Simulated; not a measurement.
# MnC3: a trial structure relaxed

Aim: relax MnC3 from this start, A15 type (Pm-3n, No. 223), and see where it ends.

Computed with an electronic-structure code (DFT PBE, scalar-relativistic, plane waves, PAW, unless a step's input says otherwise).

### Step 1. Starting point

The structure is cubic, space group Pm-3n (No. 223). The conventional cell has a = 4.200 Å, b = 4.200 Å, c = 4.200 Å, α = 90.00°, β = 90.00°, γ = 90.00°. Mn (site symmetry m-3) has 12 C at 2.35 Å as nearest neighbours. C (site symmetry -4m2) has 2 C at 2.10 Å and 4 Mn at 2.35 Å as nearest neighbours.

Structure file:

```cif
data_structure
_symmetry_space_group_name_H-M 'Pm-3n'
_symmetry_Int_Tables_number 223
_cell_length_a 4.1996
_cell_length_b 4.1996
_cell_length_c 4.1996
_cell_angle_alpha 90.000
_cell_angle_beta 90.000
_cell_angle_gamma 90.000
_cell_volume 74.07
loop_
_atom_site_label
_atom_site_type_symbol
_atom_site_symmetry_multiplicity
_atom_site_Wyckoff_symbol
_atom_site_fract_x
_atom_site_fract_y
_atom_site_fract_z
_atom_site_occupancy
Mn1 Mn 2 a 0.00000 0.00000 0.00000 1
C1 C 6 c 0.00000 0.50000 0.25000 1
```

This is candidate A: A15 type (Pm-3n, No. 223).

### Step 2. Probe: one point at the start (candidate A)

Contents of input.yaml:

```yaml
crystal:
  lattice:
    - [4.1996164934, 0.0, 0.0]
    - [0.0, 4.1996164934, 0.0]
    - [0.0, 0.0, 4.1996164934]
  atoms:
    - { symbol: Mn, position: [0.0, 0.0, 0.0], spin: 4.0 }
    - { symbol: Mn, position: [0.5, 0.5, 0.5], spin: 4.0 }
    - { symbol: C, position: [0.0, 0.5, 0.25] }
    - { symbol: C, position: [0.0, 0.5, 0.75] }
    - { symbol: C, position: [0.25, 0.0, 0.5] }
    - { symbol: C, position: [0.75, 0.0, 0.5] }
    - { symbol: C, position: [0.5, 0.75, 0.0] }
    - { symbol: C, position: [0.5, 0.25, 0.0] }
basis:
  ecutwfc: 420
kpoints:
  mp_grid: { grid: [4, 4, 4] }
hamiltonian:
  xc: pbe
scf:
  occupations: { method: gaussian, width: 0.1 }
  lower_state_search: "off"
output:
  forces: true
  stress: true
  eigenvalues: true
  populations: true
magnetization:
  spin_polarized: true
```

Run with:

```sh
$ dft run input.yaml --threads 1 --pin off --max-ram 2560MiB --backend cpu --events-out ev --progress --plain --runs-dir out
```

Standard output, shortened:

```text
Warning: RAYON_NUM_THREADS=1 ignored (pool sized by the plan → 1); use --threads N
[...]
Pseudopotentials: kind: paw
Pseudopotential: Mn, paw, valence charge 15, recommended cutoff 420 eV (normal), Mn.paw
Pseudopotential: C, paw, valence charge 4, recommended cutoff 420 eV (normal), C.paw
Functional definition: PBE
[...]
Crystal: 8 atoms, lattice volume = 74.068 Å³
Basis set: ecut = 420 eV, 1419 PW (Γ), exchange–correlation on 60×60×60 points (8 copies of the dense FFT grid, shifted against one another)
Bands: 39, of which v1, the nominal top of the filled ones, is band 27 counted from 1 (26 counted from 0)
Symmetry: 48 space group operations
Space group: Pm-3n (ITA 223), of the structure as read, at distance tolerance 4.2e-5 Å
[...]
  atom   6  C      0.00000000    -0.00000000    -0.00000000
  atom   7  C     -0.00000000    -0.00000000     0.00000000
  atom   8  C      0.00000000    -0.00000000    -0.00000000
[...]
--- Stress (GPa, compression-positive) ---
      -43.882149       0.000000       0.000000
        0.000000     -43.882149       0.000000
        0.000000       0.000000     -43.882149
  P = ⅓ Tr σ = -43.8821 GPa (-438.821 kbar)
--- Band table (eV; the first three rows and the last of 20) ---
[...]
--- Löwdin populations: 8 sites ---
  site symbol       q [e]    m [muB]
     0     Mn     14.1411     0.4703
     1     Mn     14.1411     0.4703
     2      C      4.2548    -0.0290
     3      C      4.2548    -0.0290
     4      C      4.2548    -0.0290
     5      C      4.2548    -0.0290
     6      C      4.2548    -0.0290
     7      C      4.2548    -0.0290
  spilling = 0.003503 (of n_electrons = 54.000000)
```

Wall time 8.4 s (1 thread of Arm Neoverse V1, shared host); peak memory 0.35 GiB.

Per atom:

```csv
atom,moment in the atom's sphere (μB),Löwdin electrons
Mn1,0.45,14.14
Mn2,0.45,14.14
C3,-0.02,4.25
C4,-0.02,4.25
C5,-0.02,4.25
C6,-0.02,4.25
C7,-0.02,4.25
C8,-0.02,4.25
```

The Löwdin counts miss 0.19 of the 54 electrons, which the atomic orbitals do not span, so they are no charges.

Read-out: pressure -43.9 GPa, largest force 0.00 eV/Å, gap on this mesh none (metal). Stress or forces are large, so a loose relaxation on a coarse mesh comes first.

### Step 3. Rough relaxation on the coarse mesh (candidate A)

input.yaml, as its differences from that of step 2:

```diff
@@ -6,4 +6,4 @@
   atoms:
-    - { symbol: Mn, position: [0.0, 0.0, 0.0], spin: 4.0 }
-    - { symbol: Mn, position: [0.5, 0.5, 0.5], spin: 4.0 }
+    - { symbol: Mn, position: [0.0, 0.0, 0.0], spin: 0.49 }
+    - { symbol: Mn, position: [0.5, 0.5, 0.5], spin: 0.49 }
     - { symbol: C, position: [0.0, 0.5, 0.25] }
@@ -30 +30,6 @@
   spin_polarized: true
+relax:
+  adjacent_minimum: "off"
+  f_tol: 0.04
+  max_steps: 70
+  cell: { stress_tol: 0.4 }
```

Run with:

```sh
$ dft run input.yaml --threads 1 --pin off --max-ram 2560MiB --backend cpu --events-out ev --progress --plain --runs-dir out
```

Standard output:

```text
Warning: RAYON_NUM_THREADS=1 ignored (pool sized by the plan → 1); use --threads N
Engine: dft, aarch64-unknown-linux-gnu
[... 4 set-up lines as earlier in the session ...]
  parameter kappa = 0.804
  parameter beta = 0.06672455060314922
  exchange = pbe_x(kappa = kappa, mu = beta*pi^2/3)
  correlation = pbe_c(beta = beta)
Crystal: 8 atoms, lattice volume = 74.068 Å³
Basis set: ecut = 420 eV, 1419 PW (Γ), exchange–correlation on 60×60×60 points (8 copies of the dense FFT grid, shifted against one another)
Bands: 36, of which v1, the nominal top of the filled ones, is band 27 counted from 1 (26 counted from 0)
[... 2 set-up lines as earlier in the session ...]
Magnetic group: BNS 223.104 (UNI 1606), of the structure as read, at distance tolerance 4.2e-5 Å
k-points: 10 of 64
Non-local potential: Mn, projectors of the file, l = 0: 3, l = 1: 2, l = 2: 3, l = 3: 1
Non-local potential: C, projectors of the file, l = 0: 2, l = 1: 2, l = 2: 1
PAW form: soft (Blöchl's): semilocal exchange-correlation on the pseudo side does not see the compensation charge
PAW one-centre angular grid: Mn, 590 points (default); XC on 64 Gauss nodes
PAW one-centre angular grid: C, 110 points (default); XC on 64 Gauss nodes
Initial density: superposition of atomic densities (chi_scale 0.1, normalization cell, long waves kept (reshape's long-wave potential 0.00 eV rms))
Starting moments: Σ|m| = 0.98 μB on 2 of 8 sites
Initial wavefunctions: pseudopotential atomic-orbital guess
Functional: x = pbe(κ = 0.804, μ = 0.2195149727645171), c = pbe(β = 0.06672455060314922)
SCF iter   1: F=—  HF=-9283.156674 eV  |F-HF|=—  |Δ(HF+E_count)|=         —  Δρ=4.94e-2 (↑4.81e-2 ↓4.94e-2)  dr2=9.58e0  dr2_m=2.35e-3  M=0.866 μB ∫|m|=0.910 μB  β_m=0.30  ethr=3.10e-3  ⟨swp⟩=3.8  Hψ=2221  notcnv=0
preconditioner: auto → Kerker (q_TF=auto, 2.588 Å⁻¹)  [metal: Δε(μ)=0.011 eV  Ē_g=6.661 eV  σ=0.100 eV  W_gap=0.06  n_scr=18 (ndim 8)  ℏωp=26.6 eV  f_vac=0.000  D(μ)=6.79/eV (n_scr^D=80)]
spin=Collinear: Kerker preconditioning applied to the charge; magnetization (m = ρ↑ − ρ↓) channel mixes plain (no charge-response kernel on spin).
SCF iter   2: F=—  HF=-9282.996169 eV  |F-HF|=—  |Δ(HF+E_count)|=   1.61e-1  Δρ=6.09e-2 (↑6.09e-2 ↓5.24e-2)  dr2=7.35e0  dr2_m=1.72e-2  M=0.714 μB ∫|m|=0.873 μB  β_m=0.30  ethr=3.10e-3  ⟨swp⟩=2.9  Hψ=1393  notcnv=0  defer=56
preconditioner: auto → Resta (q_TF=auto, 2.588 Å⁻¹)  ε∞=16.0  [insulator: Δε(μ)=0.124 eV  Ē_g=6.867 eV  σ=0.100 eV  W_gap=0.59  n_scr=18 (ndim 8)  ℏωp=26.6 eV  f_vac=0.000  D(μ)=3.87/eV (n_scr^D=32)  ε∞_Penn≈16.0]
spin=Collinear: Resta preconditioning applied to the charge; magnetization (m = ρ↑ − ρ↓) channel mixes plain (no charge-response kernel on spin).
SCF iter   3: F=—  HF=-9282.456030 eV  |F-HF|=—  |Δ(HF+E_count)|=   5.40e-1  Δρ=1.54e-2 (↑1.54e-2 ↓1.40e-2)  dr2=5.97e-1  dr2_m=2.06e-3  M=0.771 μB ∫|m|=0.908 μB  β_m=0.30  ethr=3.10e-3  ⟨swp⟩=2.4  Hψ=1258  notcnv=0  defer=44
SCF iter   4: F=—  HF=-9282.362467 eV  |F-HF|=—  |Δ(HF+E_count)|=   9.36e-2  Δρ=3.89e-3 (↑2.84e-3 ↓3.89e-3)  dr2=2.11e-2  dr2_m=1.25e-3  M=0.752 μB ∫|m|=0.944 μB  β_m=1.00  ethr=1.10e-3  ⟨swp⟩=3.0  Hψ=1343  notcnv=0  defer=44
SCF iter   5: F=—  HF=-9282.358380 eV  |F-HF|=—  |Δ(HF+E_count)|=   4.09e-3  Δρ=3.48e-3 (↑2.50e-3 ↓3.48e-3)  dr2=2.35e-2  dr2_m=3.12e-4  M=0.746 μB ∫|m|=0.987 μB  β_m=1.00  ethr=3.91e-5  ⟨swp⟩=2.8  Hψ=1293  notcnv=0  defer=44
SCF iter   6: F=—  HF=-9282.356807 eV  |F-HF|=—  |Δ(HF+E_count)|=   1.57e-3  Δρ=1.58e-3 (↑1.58e-3 ↓8.44e-4)  dr2=3.92e-3  dr2_m=1.21e-4  M=0.749 μB ∫|m|=1.008 μB  β_m=1.00  ethr=3.91e-5  ⟨swp⟩=2.0  Hψ=790  notcnv=0  defer=44
SCF iter   7: F=—  HF=-9282.357322 eV  |F-HF|=—  |Δ(HF+E_count)|=   5.14e-4  Δρ=8.80e-4 (↑8.80e-4 ↓4.57e-4)  dr2=1.12e-3  dr2_m=4.92e-5  M=0.750 μB ∫|m|=1.021 μB  β_m=1.00  ethr=7.25e-6  ⟨swp⟩=1.1  Hψ=689  notcnv=0  defer=44
SCF iter   8: F=—  HF=-9282.357761 eV  |F-HF|=—  |Δ(HF+E_count)|=   4.39e-4  Δρ=2.41e-4 (↑2.41e-4 ↓1.91e-4)  dr2=5.59e-6  dr2_m=3.04e-5  M=0.751 μB ∫|m|=1.031 μB  β_m=0.30  ethr=2.07e-6  ⟨swp⟩=1.5  Hψ=720  notcnv=0  defer=44
Mixer restart at iter 8: flushing history
spin-set hold released at iteration 8 (site moments contracting): the magnetisation degrees of freedom join the quasi-Newton model from the next iteration; the mixer history was flushed
SCF iter   9: F=—  HF=-9282.358022 eV  |F-HF|=—  |Δ(HF+E_count)|=   2.61e-4  Δρ=3.51e-4 (↑2.09e-4 ↓3.51e-4)  dr2=1.71e-5  dr2_m=5.16e-5  M=0.752 μB ∫|m|=1.037 μB  β_m=0.65  ethr=1.04e-8  ⟨swp⟩=2.0  Hψ=1253  notcnv=0  defer=44
SCF iter  10: F=—  HF=-9282.358421 eV  |F-HF|=—  |Δ(HF+E_count)|=   3.99e-4  Δρ=1.00e-3 (↑1.00e-3 ↓2.79e-4)  dr2=1.25e-3  dr2_m=9.35e-5  M=0.756 μB ∫|m|=1.054 μB  β_m=0.26  ethr=1.04e-8  ⟨swp⟩=2.5  Hψ=1271  notcnv=0  defer=44  recentre
SCF iter  11: F=—  HF=-9282.358293 eV  |F-HF|=—  |Δ(HF+E_count)|=   1.28e-4  Δρ=3.72e-4 (↑2.18e-4 ↓3.72e-4)  dr2=1.95e-5  dr2_m=5.86e-5  M=0.756 μB ∫|m|=1.053 μB  β_m=0.20  ethr=1.04e-8  ⟨swp⟩=2.0  Hψ=1232  notcnv=0  defer=44
SCF iter  12: F=—  HF=-9282.358388 eV  |F-HF|=—  |Δ(HF+E_count)|=   9.52e-5  Δρ=2.79e-4 (↑2.79e-4 ↓1.77e-4)  dr2=8.48e-6  dr2_m=3.53e-5  M=0.759 μB ∫|m|=1.069 μB  β_m=0.55  ethr=1.04e-8  ⟨swp⟩=2.0  Hψ=1184  notcnv=0  defer=44
SCF iter  13: F=—  HF=-9282.358441 eV  |F-HF|=—  |Δ(HF+E_count)|=   5.22e-5  Δρ=7.00e-5 (↑7.00e-5 ↓4.44e-5)  dr2=2.16e-6  dr2_m=1.85e-6  M=0.766 μB ∫|m|=1.107 μB  β_m=0.78  ethr=1.04e-8  ⟨swp⟩=2.0  Hψ=1209  notcnv=0  defer=44
SCF iter  14: F=—  HF=-9282.358444 eV  |F-HF|=—  |Δ(HF+E_count)|=   3.39e-6  Δρ=3.52e-5 (↑2.48e-5 ↓3.52e-5)  dr2=1.71e-6  dr2_m=2.53e-7  M=0.767 μB ∫|m|=1.111 μB  β_m=0.89  ethr=4.00e-9  ⟨swp⟩=2.5  Hψ=1230  notcnv=0  defer=44
SCF iter  15: F=—  HF=-9282.358445 eV  |F-HF|=—  |Δ(HF+E_count)|=   4.74e-7  Δρ=2.34e-5 (↑2.23e-5 ↓2.34e-5)  dr2=1.51e-6  dr2_m=1.72e-8  M=0.767 μB ∫|m|=1.112 μB  β_m=0.85  ethr=3.16e-9  ⟨swp⟩=1.8  Hψ=771  notcnv=0  defer=44
SCF iter  16: F=-9282.358444 eV  HF=-9282.358444 eV  |F-HF|=1.66e-10  |Δ(HF+E_count)|=   6.52e-8  Δρ=1.10e-6 (↑1.10e-6 ↓9.06e-7)  dr2=3.46e-10  dr2_m=6.00e-10  M=0.767 μB ∫|m|=1.113 μB  ethr=1.85e-10  ⟨swp⟩=6.7  Hψ=2620  notcnv=0
SCF 1 converged in 16 iterations: F = -9282.358444 eV  dr2 = 3.46e-10
relax step   1: F+E_penalty+E_count = -9282.35844446 eV  Δ(F+E_penalty+E_count) = +0.000e0 eV  max|allowed force component| = 7.026e-17 eV/Å  Δτ_max = 0.0000 Å  P = -43.882 GPa  Ω = 74.068 Å³  (16 SCF iters, dr2 threshold 1.00e-7 eV, accepted)
[... 25 lines left out ...]
relax step   2: F+E_penalty+E_count = -9284.82942984 eV  Δ(F+E_penalty+E_count) = -2.471e0 eV  max|allowed force component| = 3.244e-16 eV/Å  Δτ_max = 0.0000 Å  P = -29.544 GPa  Ω = 63.755 Å³  energy of the carried Pulay correction = +2.162e-2 eV  (13 SCF iters, dr2 threshold 8.00e-7 eV, accepted)
[... 21 lines left out ...]
relax step   3: F+E_penalty+E_count = -9285.66741441 eV  Δ(F+E_penalty+E_count) = -8.380e-1 eV  max|allowed force component| = 2.614e-16 eV/Å  Δτ_max = 0.0000 Å  P = +6.568 GPa  Ω = 54.447 Å³  energy of the carried Pulay correction = +4.413e-2 eV  (10 SCF iters, dr2 threshold 8.00e-7 eV, accepted)
[... 19 lines left out ...]
relax step   4: F+E_penalty+E_count = -9285.68644089 eV  Δ(F+E_penalty+E_count) = -1.903e-2 eV  max|allowed force component| = 2.238e-16 eV/Å  Δτ_max = 0.0000 Å  P = -1.451 GPa  Ω = 55.931 Å³  energy of the carried Pulay correction = +4.033e-2 eV  (10 SCF iters, dr2 threshold 8.00e-7 eV, accepted)
[... 17 lines left out ...]
relax step   5: F+E_penalty+E_count = -9285.68845049 eV  Δ(F+E_penalty+E_count) = -2.010e-3 eV  max|allowed force component| = 4.452e-16 eV/Å  Δτ_max = 0.0000 Å  P = -0.015 GPa  Ω = 55.649 Å³  energy of the carried Pulay correction = +4.104e-2 eV  (8 SCF iters, dr2 threshold 8.00e-7 eV, accepted)
[... 13 lines left out ...]
relax step   6: F+E_penalty+E_count = -9285.67194474 eV  Δ(F+E_penalty+E_count) = +1.651e-2 eV  max|allowed force component| = 3.284e-16 eV/Å  Δτ_max = 0.0000 Å  P = -0.340 GPa  Ω = 55.649 Å³  stress off target by 3.40e-1 GPa  SCF on the basis re-selected at this cell (its energy is not comparable with the rows above)  (6 SCF iters)
basis re-selected at this cell: Δ(F+E_penalty+E_count) = +1.651e-2 eV, ΔP = -0.325 GPa vs the last step (what re-selecting the basis moved, of the pressure what is left beyond the Pulay correction that the steps carried, after the strain that the cell walked since its last selection, with what the two solves' SCF thresholds leave and, on support functions, any second-order correction that the steps lacked; it is no measure of the basis error at this ecutwfc). The dense FFT grid was sized anew with the basis: this SCF ran on 27×27×27 points, the steps before it on 30×30×30, so part of this shift can come from that change (see relax.cell in the input reference). This SCF's stress stands 3.40e-1 GPa from its target on what of the cell is left free (relax.cell.stress_tol is 4.00e-1 GPa) and its largest allowed force component is 3.28e-16 eV/Å (relax.f_tol is 4.00e-2 eV/Å): within both
SCF converged after 6 iterations
Magnetization: 0.0000 μB (27.0000 up, 27.0000 down)
Absolute magnetization: 0.0000 μB (∫|ρ↑−ρ↓|, with the PAW one-centre terms)
Spin contamination: 0.0000 ħ² per cell (⟨S²⟩ above its minimum at these occupations)
Per-site moments (μB) at R_I (Å): [(3.5139348210043245e-6, 0.8803780144264917), (3.5139348213741395e-6, 0.8803780144264917), (3.2854663421731486e-7, 0.7874340344615703), (3.2854663417931405e-7, 0.7874340344615703), (3.285466340699604e-7, 0.7874340344615703), (3.2854663409546684e-7, 0.7874340344615703), (3.2854663404721407e-7, 0.7874340344615703), (3.28546634184097e-7, 0.7874340344615703)]
Free energy (F): -9285.671945 eV
Harris-Foulkes:  -9285.671945 eV  (|F-HF|=5.17e-10)
Internal energy: -9285.641960 eV  (E = F + TS)
E sigma→0 (E₀):  -9285.656952 eV
Entropy (-TS):   -0.029985 eV (-3.748 meV/atom)
Fermi energy:    16.983051 eV
--- Per-component energies (eV) ---
  E_band       = -238.600933
  E_kinetic    = 1124.478795
  E_local      = -4033.820620  (includes V_loc(G=0)·N_el)
  E_nonlocal   = 633.951234
  E_hartree    = 1650.800279
  E_xc         = -517.153505
  E_vxc        = -651.011262  (∫ρ·V_xc dr)
  E_paw        = -3179.196461  (= ΣΔE_a)
  E_vpaw       = -613.802477  (= ΣTr[D̂ρ^β])
  E_aug_tail   = 0.000007  (compensation charges beyond the density's cutoff)
  E_ewald      = -4964.701689
  E_smearing   = -0.029985  (= −TS)
  E_closure    = -0.000000  (closes the sum)
  Σ components = -9285.671945   (vs F -9285.671945, Δ=0.00e0)
--- Forces (eV/Å), atoms counted from 1 ---
  atom   1  Mn     0.00000000     0.00000000     0.00000000
  atom   2  Mn     0.00000000    -0.00000000    -0.00000000
  atom   3  C      0.00000000    -0.00000000    -0.00000000
  atom   4  C     -0.00000000     0.00000000     0.00000000
  atom   5  C      0.00000000    -0.00000000    -0.00000000
  atom   6  C     -0.00000000     0.00000000     0.00000000
  atom   7  C     -0.00000000     0.00000000    -0.00000000
  atom   8  C      0.00000000    -0.00000000     0.00000000
  max |Σ_I F_I| component: 1.11e-16 eV/Å
--- Stress (GPa, compression-positive) ---
       -0.340021      -0.000000       0.000000
        0.000000      -0.340021      -0.000000
        0.000000      -0.000000      -0.340021
  P = ⅓ Tr σ = -0.3400 GPa (-3.400 kbar)
--- Band table (eV; the first three rows and the last of 20) ---
  k-point 0 ↑: bands = ["-63.0728", "-63.0673", "-31.8755", "-31.8755", "-31.8755", "-31.8458", "-31.8458", "-31.8458", "-1.6942", "3.9075", "3.9075", "7.6351", "7.6351", "7.6351", "9.7644", "9.7644", "10.7739", "11.7146", "11.7146", "11.7146", "13.4140", "13.4140", "13.4140", "14.6375", "14.6375", "14.6375", "17.4103", "17.4103", "17.4103", "17.8503", "17.8503", "17.9735", "17.9735", "20.9343", "20.9343", "20.9343"]
[... 3 lines left out ...]
--- Relaxed structure (5 steps of the walk, 5 accepted, 1 SCFs on fresh bases) ---
  F+E_penalty+E_count = -9285.67194474 eV   max|allowed force component| = 3.284e-16 eV/Å   (the final SCF, on the basis selected at the relaxed cell)
  cell:  # Å, volume = 55.6494 Å³
    - [3.81786198526822, -5.456801509097167e-33, 2.246918268451774e-34]
    - [-8.281498760865113e-33, 3.8178619852682205, -2.5679065925163143e-34]
    - [3.5308715647099327e-34, -2.5679065925163143e-34, 3.81786198526822]
  atoms:
    - { symbol: Mn, position: [3.0255975688738125e-34, -9.644039185430934e-35, 1.480884930451218e-35] }
    - { symbol: Mn, position: [0.49999999999999994, 0.5, 0.49999999999999994] }
    - { symbol: C, position: [-2.250278919991281e-34, 0.5, 0.24999999999999997] }
    - { symbol: C, position: [-2.059196993481446e-34, 0.5, 0.7499999999999999] }
    - { symbol: C, position: [0.24999999999999997, -2.4724956311086997e-35, 0.49999999999999994] }
    - { symbol: C, position: [0.7499999999999999, 6.603895878108415e-35, 0.49999999999999994] }
    - { symbol: C, position: [0.49999999999999994, 0.75, 3.7738680485692345e-35] }
    - { symbol: C, position: [0.49999999999999994, 0.25, 2.2452126364905565e-35] }
--- Löwdin populations: 8 sites ---
  site symbol       q [e]    m [muB]
     0     Mn     14.2625     0.0000
     1     Mn     14.2625     0.0000
     2      C      4.2090     0.0000
     3      C      4.2090     0.0000
     4      C      4.2090     0.0000
     5      C      4.2090     0.0000
     6      C      4.2090     0.0000
     7      C      4.2090     0.0000
  spilling = 0.004095 (of n_electrons = 54.000000)
```

Run time: 32 s. Hardware: 1 thread of Arm Neoverse V1, shared host; peak memory 0.35 GiB.

The steps of the relaxation:

```
step  energy from step 1 (eV/cell)  largest force component (eV/Å)  pressure (GPa)  volume (Å³)
   1                        0.0000                          0.0000          -43.88        74.07
   2                       -2.4710                          0.0000          -29.54        63.75
   3                       -3.3090                          0.0000            6.57        54.45
   4                       -3.3280                          0.0000           -1.45        55.93
   5                       -3.3300                          0.0000           -0.01        55.65
   6                       -3.3135                          0.0000           -0.34        55.65
```

Step 1 is the start. Step 6 repeats the geometry before it on a plane-wave basis chosen anew for that cell, so its energy need not be comparable with the rows above.

|  | before | after | change |
| --- | --- | --- | --- |
| a (Å) | 4.200 | 3.818 | -9.1 % |
| b (Å) | 4.200 | 3.818 | -9.1 % |
| c (Å) | 4.200 | 3.818 | -9.1 % |
| volume (Å³/atom) | 9.26 | 6.96 | -24.9 % |
| shortest distance (Å) | 2.100 | 1.909 | -9.1 % |
| space group (0.01 Å) | Pm-3n | Pm-3n | same |

Forces and stress were held to the start's 48 operations: a distortion of lower symmetry was not tested.

Per atom:

```csv
atom,Löwdin electrons
Mn1,14.26
Mn2,14.26
C3,4.21
C4,4.21
C5,4.21
C6,4.21
C7,4.21
C8,4.21
```

The Löwdin counts miss 0.22 of the 54 electrons, which the atomic orbitals do not span, so they are no charges.

(Continued in part 2 of 3.)
